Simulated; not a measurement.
# Te2Mo (bilayer, stacking A'B type, one sheet): optics inputs, tried as typed

Which of these optics inputs for Te2Mo (bilayer, stacking A'B type, one sheet) end well? Each is run as it stands.

Computed with an electronic-structure code (plane waves, PAW; the settings change from run to run, as each input shows, unless a step's input says otherwise).

1 further run of the same task is left out (it didn't finish).

## (1) The structure to begin with

Symmetry: P-3m1, No. 164, trigonal system. The conventional cell has a = 3.543 Å, b = 3.543 Å, c = 45.534 Å, α = 90.00°, β = 90.00°, γ = 120.00°. Around Mo (site symmetry 3m) lie 6 Te at 2.72 Å. Around Te (site symmetry 3m) lie 3 Mo at 2.72 Å.

As a file:

```
Mo Te
1.0
     3.54271    0.00000    0.00000
    -1.77135    3.06808    0.00000
     0.00000    0.00000   45.53437
Mo Te
2 4
Direct
  0.33333 0.66667 0.22767
  0.33333 0.66667 0.38725
  0.66667 0.33333 0.26705
  0.66667 0.33333 0.18828
  0.00000 0.00000 0.42664
  0.00000 0.00000 0.34787
```

The cell was relaxed beforehand with r2SCAN+rVV10; those runs aren't shown. No spin polarisation is used; should the compound be magnetic, its bands and low-energy spectrum would differ. The cell holds one sheet and vacuum, and is periodic in the plane alone; ε, where given, is a mean over the whole height of the cell, so ε₂ and ε₁ − 1 scale inversely with that height and aren't the sheet's own values. No run includes spin-orbit coupling, which matters for Te.

For scale, an earlier run with the standard settings (PBE, 6×6×1, gaussian width 0.1 eV, scissors 0 eV) gave ε∞ 7.07 (xx, yy), 4.15 (zz); tallest peak of ε₂: 8.9 at 1.70 eV.

## (2) Run 1

Contents of input.yaml:

```yaml
crystal:
  lattice:
    - [3.542709617, 0.0, 0.0]
    - [-1.7713548085, 3.0680765265, 0.0]
    - [0.0, 0.0, 45.5343651168]
  atoms:
    - { symbol: Mo, position: [0.3333333333, 0.6666666667, 0.2276659392] }
    - { symbol: Te, position: [0.6666666667, 0.3333333333, 0.2670516359] }
    - { symbol: Te, position: [0.6666666667, 0.3333333333, 0.1882837477] }
    - { symbol: Mo, position: [0.3333333333, 0.6666666667, 0.3872542409] }
    - { symbol: Te, position: [0.0, 0.0, 0.4266364324] }
    - { symbol: Te, position: [0.0, 0.0, 0.3478685442] }
  periodic: [true, true, false]
kpoints:
  mp_grid: { grid: [6, 6, 1] }
hamiltonian:
  xc: lda
scf:
  occupations: { method: fixed }
output:
  optics:
    e_range: [12, 0]
    de: 0.2
    sigma: 0.15
    scissors: 0
    scheme: fermi_dirac
    bands: { spectra_wanted_up_to: 15 }
```

On the command line:

```sh
$ dft run input.yaml --threads 4 --pin off --max-ram 5529MiB --backend cpu --events-out ev --progress --plain --runs-dir out
```

Standard output:

```text
Error: invalid value for `output.optics.e_range`: [12, 0] eV must be finite with min < max
```

Run time: 0.17 s. Hardware: 4 threads of Intel Xeon Platinum 8259CL at 2.50GHz (Skylake/Cascade Lake), shared host; peak memory 0.11 GiB.

What is wrong: Refused before any calculation. The photon range runs backwards. Fix: put the lower energy first.

## (3) Run 2

input.yaml, as its differences from that of step 2:

```diff
@@ -14,5 +14,5 @@
 kpoints:
-  mp_grid: { grid: [6, 6, 1] }
+  mp_grid: { grid: [12, 12, 1] }
 hamiltonian:
-  xc: lda
+  xc: pbe
 scf:
@@ -21,7 +21,7 @@
   optics:
-    e_range: [12, 0]
-    de: 0.2
-    sigma: 0.15
+    e_range: [0, 30]
+    de: 0.1
+    sigma: 0.05
     scissors: 0
-    scheme: fermi_dirac
-    bands: { spectra_wanted_up_to: 15 }
+    scheme: gaussian
+    bands: auto
```

On the command line:

```sh
$ dft run input.yaml --threads 4 --pin off --max-ram 5529MiB --backend cpu --events-out ev --progress --plain --runs-dir out
```

Standard output:

```text
Warning: RAYON_NUM_THREADS=4 ignored (pool sized by the plan → 4); use --threads N
Engine: dft, x86_64-unknown-linux-gnu
Pseudopotentials: kind: paw
Pseudopotential: Mo, paw, valence charge 14, recommended cutoff 420 eV (normal), Mo.paw
Pseudopotential: Te, paw, valence charge 16, recommended cutoff 420 eV (normal), Te.paw
Functional definition: PBE
  parameter kappa = 0.804
  parameter beta = 0.06672455060314922
  exchange = pbe_x(kappa = kappa, mu = beta*pi^2/3)
  correlation = pbe_c(beta = beta)
Crystal: 6 atoms, lattice volume = 494.927 Å³
Basis set: ecut = 420 eV, 9615 PW (Γ)
Bands: 56, of which v1, the nominal top of the filled ones, is band 46 counted from 1 (45 counted from 0)
Symmetry: 12 space group operations
Space group: P-3m1 (ITA 164), of the structure as read, at distance tolerance 7.9e-5 Å
k-points: 19 of 144
Non-local potential: Mo, projectors of the file, l = 0: 3, l = 1: 2, l = 2: 2, l = 3: 1
Non-local potential: Te, projectors of the file, l = 0: 2, l = 1: 2, l = 2: 2, l = 3: 2
PAW form: soft (Blöchl's): semilocal exchange-correlation on the pseudo side does not see the compensation charge
PAW one-centre angular grid: Mo, 590 points (default); XC on 64 Gauss nodes
PAW one-centre angular grid: Te, 590 points (default); XC on 64 Gauss nodes
Initial density: superposition of atomic densities (neutral atoms: chi_scale 0, normalization atom), corrected by the library's trained network
Initial wavefunctions: pseudopotential atomic-orbital guess
Functional: x = pbe(κ = 0.804, μ = 0.2195149727645171), c = pbe(β = 0.06672455060314922)
SCF iter   1: F=—  HF=-37833.413938 eV  |F-HF|=—  |Δ(HF+E_count)|=         —  Δρ=2.63e-3  dr2=7.23e-2  ethr=1.77e-3  ⟨swp⟩=7.7  Hψ=4684  notcnv=0  defer=148
preconditioner: auto → Resta (q_TF=auto, 2.061 Å⁻¹)  ε∞=2.9  [insulator: Δε(μ)=1.073 eV  Ē_g=7.287 eV  n_scr=46 (ndim 8)  ℏωp=10.0 eV  f_vac=0.676  ε∞_Penn≈2.9  vacuum switching on, ρ_ref=3.9e-3 e/Å³]
SCF iter   2: F=—  HF=-37833.429540 eV  |F-HF|=—  |Δ(HF+E_count)|=   1.56e-2  Δρ=1.83e-3  dr2=1.15e-1  ethr=7.86e-5  ⟨swp⟩=4.5  Hψ=2306  notcnv=0  defer=152
SCF iter   3: F=—  HF=-37833.422523 eV  |F-HF|=—  |Δ(HF+E_count)|=   7.02e-3  Δρ=1.07e-3  dr2=5.43e-3  ethr=7.86e-5  ⟨swp⟩=3.5  Hψ=1457  notcnv=0  defer=151
SCF iter   4: F=—  HF=-37833.424869 eV  |F-HF|=—  |Δ(HF+E_count)|=   2.35e-3  Δρ=2.22e-4  dr2=3.14e-4  ethr=5.90e-6  ⟨swp⟩=3.0  Hψ=1665  notcnv=0  defer=152
SCF iter   5: F=—  HF=-37833.424894 eV  |F-HF|=—  |Δ(HF+E_count)|=   2.58e-5  Δρ=1.09e-4  dr2=1.89e-4  ethr=3.41e-7  ⟨swp⟩=4.0  Hψ=1952  notcnv=0  defer=150
SCF iter   6: F=—  HF=-37833.424882 eV  |F-HF|=—  |Δ(HF+E_count)|=   1.22e-5  Δρ=4.72e-5  dr2=1.17e-5  ethr=2.06e-7  ⟨swp⟩=2.1  Hψ=1243  notcnv=0  defer=144
SCF iter   7: F=—  HF=-37833.424894 eV  |F-HF|=—  |Δ(HF+E_count)|=   1.16e-5  Δρ=1.41e-5  dr2=1.25e-6  ethr=1.27e-8  ⟨swp⟩=3.2  Hψ=2227  notcnv=0  defer=146
SCF iter   8: F=—  HF=-37833.425000 eV  |F-HF|=—  |Δ(HF+E_count)|=   1.07e-4  Δρ=5.67e-6  dr2=2.65e-7  ethr=1.36e-9  ⟨swp⟩=3.1  Hψ=2248  notcnv=0  defer=147
SCF iter   9: F=—  HF=-37833.425000 eV  |F-HF|=—  |Δ(HF+E_count)|=   7.73e-8  Δρ=1.48e-6  dr2=3.15e-8  ethr=2.88e-10  ⟨swp⟩=3.2  Hψ=2138  notcnv=0  defer=145
SCF iter  10: F=—  HF=-37833.425000 eV  |F-HF|=—  |Δ(HF+E_count)|=   6.35e-9  Δρ=4.93e-7  dr2=1.49e-9  ethr=3.43e-11  ⟨swp⟩=3.0  Hψ=1782  notcnv=0  defer=145
SCF iter  11: F=—  HF=-37833.425000 eV  |F-HF|=—  |Δ(HF+E_count)|=  1.89e-10  Δρ=6.07e-8  dr2=3.50e-11  ethr=1.62e-12  ⟨swp⟩=3.6  Hψ=2278  notcnv=0  defer=145
SCF iter  12: F=-37833.425000 eV  HF=-37833.425000 eV  |F-HF|=4.37e-11  |Δ(HF+E_count)|=  2.55e-10  Δρ=1.91e-8  dr2=4.64e-12  ethr=1.00e-12  ⟨swp⟩=23.8  Hψ=6988  notcnv=0
SCF 1 converged in 12 iterations: F = -37833.425000 eV  dr2 = 4.64e-12
NSCF: frozen V_eff on 19 k-points
Optics k sum: 0 of 19 k-points
```

Wall time 2.1 min (4 threads of Intel Xeon Platinum 8259CL at 2.50GHz (Skylake/Cascade Lake), shared host).

The run hit its time limit.

## (4) Run 3

input.yaml, as its differences from that of step 3:

```diff
@@ -16,3 +16,3 @@
 hamiltonian:
-  xc: pbe
+  xc: r2scan
 scf:
@@ -21,7 +21,7 @@
   optics:
-    e_range: [0, 30]
-    de: 0.1
-    sigma: 0.05
-    scissors: 0
-    scheme: gaussian
-    bands: auto
+    e_range: [2, 15]
+    de: 0.2
+    sigma: 0.15
+    scissors: 1.5
+    scheme: fermi_dirac
+    bands: { spectra_wanted_up_to: 15 }
```

On the command line:

```sh
$ dft run input.yaml --threads 4 --pin off --max-ram 5529MiB --backend cpu --events-out ev --progress --plain --runs-dir out
```

Standard output:

```text
Warning: RAYON_NUM_THREADS=4 ignored (pool sized by the plan → 4); use --threads N
[... 2 set-up lines as earlier in the session ...]
Pseudopotential: Mo, paw, valence charge 14, recommended cutoff 500 eV (meta_gga), Mo.paw
Pseudopotential: Te, paw, valence charge 16, recommended cutoff 500 eV (meta_gga), Te.paw
Functional definition: r2SCAN
  parameter k0 = 0.174
  parameter k1 = 0.065
  parameter a1 = 4.9479
  exchange = r2scan_x(k0 = k0, k1 = k1, a1 = a1)
  correlation = r2scan_c
Crystal: 6 atoms, lattice volume = 494.927 Å³
Basis set: ecut = 500 eV, 12695 PW (Γ), exchange–correlation on 108×108×1440 points (64 copies of the dense FFT grid, shifted against one another)
Bands: 56, of which v1, the nominal top of the filled ones, is band 46 counted from 1 (45 counted from 0)
[... 2 set-up lines as earlier in the session ...]
k-points: 19 of 144
[... 3 set-up lines as earlier in the session ...]
PAW frozen core: Mo, regenerated for the run's functional (the file was generated under x = pbe(κ = 0.804, μ = 0.2195149727645171), c = pbe(β = 0.06672455060314922))
PAW frozen core: Te, regenerated for the run's functional (the file was generated under x = pbe(κ = 0.804, μ = 0.2195149727645171), c = pbe(β = 0.06672455060314922))
PAW one-centre angular grid: Mo, 590 points (default); XC on 160 Gauss nodes
PAW one-centre angular grid: Te, 590 points (default); XC on 160 Gauss nodes
[... 2 set-up lines as earlier in the session ...]
Functional: x = r2scan, c = r2scan; τ floored in thin density (d = 2e-4 eV/Å³)
SCF iter   1: F=—  HF=-37916.148470 eV  |F-HF|=—  |Δ(HF+E_count)|=         —  Δρ=4.35e-3  dr2=1.99e-1  dr2_τ=3.76e-2  ethr=1.77e-3  ⟨swp⟩=7.4  Hψ=4772  notcnv=0  defer=147
preconditioner: auto → Resta (q_TF=auto, 2.061 Å⁻¹)  ε∞=2.7  [insulator: Δε(μ)=1.140 eV  Ē_g=7.739 eV  n_scr=46 (ndim 8)  ℏωp=10.0 eV  f_vac=0.676  ε∞_Penn≈2.7  vacuum switching on, ρ_ref=4.3e-3 e/Å³]
SCF iter   2: F=—  HF=-37916.227167 eV  |F-HF|=—  |Δ(HF+E_count)|=   7.87e-2  Δρ=4.01e-3  dr2=2.94e-1  dr2_τ=1.82e-2  ethr=2.16e-4  ⟨swp⟩=4.4  Hψ=2287  notcnv=0  defer=152
SCF iter   3: F=—  HF=-37916.198929 eV  |F-HF|=—  |Δ(HF+E_count)|=   2.82e-2  Δρ=1.77e-3  dr2=5.82e-3  dr2_τ=3.27e-4  ethr=2.16e-4  ⟨swp⟩=3.5  Hψ=1373  notcnv=0  defer=152
SCF iter   4: F=—  HF=-37916.207855 eV  |F-HF|=—  |Δ(HF+E_count)|=   8.93e-3  Δρ=4.39e-4  dr2=6.27e-3  dr2_τ=1.18e-4  ethr=6.33e-6  ⟨swp⟩=5.0  Hψ=2695  notcnv=0  defer=152
SCF iter   5: F=—  HF=-37916.207626 eV  |F-HF|=—  |Δ(HF+E_count)|=   2.29e-4  Δρ=2.15e-4  dr2=7.34e-4  dr2_τ=2.94e-5  ethr=6.33e-6  ⟨swp⟩=3.4  Hψ=1329  notcnv=0  defer=152
SCF iter   6: F=—  HF=-37916.207598 eV  |F-HF|=—  |Δ(HF+E_count)|=   2.75e-5  Δρ=5.91e-5  dr2=1.13e-5  dr2_τ=2.04e-6  ethr=7.98e-7  ⟨swp⟩=3.3  Hψ=1638  notcnv=0  defer=152
SCF iter   7: F=—  HF=-37916.207610 eV  |F-HF|=—  |Δ(HF+E_count)|=   1.20e-5  Δρ=2.58e-5  dr2=4.08e-6  dr2_τ=1.62e-7  ethr=1.23e-8  ⟨swp⟩=4.2  Hψ=2557  notcnv=0  defer=142
SCF iter   8: F=—  HF=-37916.207676 eV  |F-HF|=—  |Δ(HF+E_count)|=   6.53e-5  Δρ=6.89e-6  dr2=1.85e-7  dr2_τ=1.52e-8  ethr=4.44e-9  ⟨swp⟩=2.8  Hψ=1643  notcnv=0  defer=136
SCF iter   9: F=—  HF=-37916.207676 eV  |F-HF|=—  |Δ(HF+E_count)|=   4.82e-7  Δρ=1.45e-6  dr2=1.65e-8  dr2_τ=4.29e-10  ethr=2.01e-10  ⟨swp⟩=3.6  Hψ=2282  notcnv=0  defer=136
SCF iter  10: F=—  HF=-37916.207676 eV  |F-HF|=—  |Δ(HF+E_count)|=   2.43e-8  Δρ=3.75e-7  dr2=1.02e-9  dr2_τ=5.95e-11  ethr=1.79e-11  ⟨swp⟩=3.7  Hψ=2267  notcnv=0  defer=136
SCF iter  11: F=—  HF=-37916.207676 eV  |F-HF|=—  |Δ(HF+E_count)|=   1.96e-9  Δρ=2.35e-7  dr2=1.06e-9  dr2_τ=2.88e-11  ethr=1.11e-12  ⟨swp⟩=3.6  Hψ=2357  notcnv=0  defer=135
SCF iter  12: F=—  HF=-37916.207676 eV  |F-HF|=—  |Δ(HF+E_count)|=  3.64e-10  Δρ=1.82e-7  dr2=9.02e-10  dr2_τ=2.60e-11  ethr=1.11e-12  ⟨swp⟩=3.1  Hψ=1535  notcnv=0  defer=135
SCF iter  13: F=—  HF=-37916.207676 eV  |F-HF|=—  |Δ(HF+E_count)|=    0.00e0  Δρ=6.29e-8  dr2=9.93e-11  dr2_τ=6.43e-13  ethr=1.00e-12  ⟨swp⟩=2.3  Hψ=1289  notcnv=0  defer=134
SCF iter  14: F=—  HF=-37916.207676 eV  |F-HF|=—  |Δ(HF+E_count)|=  2.91e-11  Δρ=3.09e-8  dr2=2.07e-11  dr2_τ=2.27e-13  ethr=1.00e-12  ⟨swp⟩=1.9  Hψ=1182  notcnv=0  defer=134
SCF iter  15: F=-37916.207676 eV  HF=-37916.207676 eV  |F-HF|=7.28e-11  |Δ(HF+E_count)|=  3.35e-10  Δρ=5.74e-9  dr2=6.23e-13  dr2_τ=3.19e-15  ethr=1.00e-12  ⟨swp⟩=23.4  Hψ=6440  notcnv=0
SCF 1 converged in 15 iterations: F = -37916.207676 eV  dr2 = 6.23e-13
NSCF: frozen V_eff on 19 k-points
Optics k sum: 0 of 19 k-points
```

Run time: 2.1 min. Hardware: 4 threads of Intel Xeon Platinum 8259CL at 2.50GHz (Skylake/Cascade Lake), shared host.

The run hit its time limit.

## (5) How the runs ended

| run | settings | ended | fault | time |
| --- | --- | --- | --- | --- |
| 1 | LDA, 6×6×1, fermi-dirac width 0.15 eV, scissors 0 eV | refused | the photon range runs backwards | 0.17 s |
| 2 | PBE, 12×12×1, gaussian width 0.05 eV, scissors 0 eV | out of time |  | 2.1 min |
| 3 | r2SCAN, 12×12×1, fermi-dirac width 0.15 eV, scissors 1.5 eV | out of time |  | 2.1 min |

1 refused, 2 out of time. No run passed without a fault or warning, so no result is quoted.
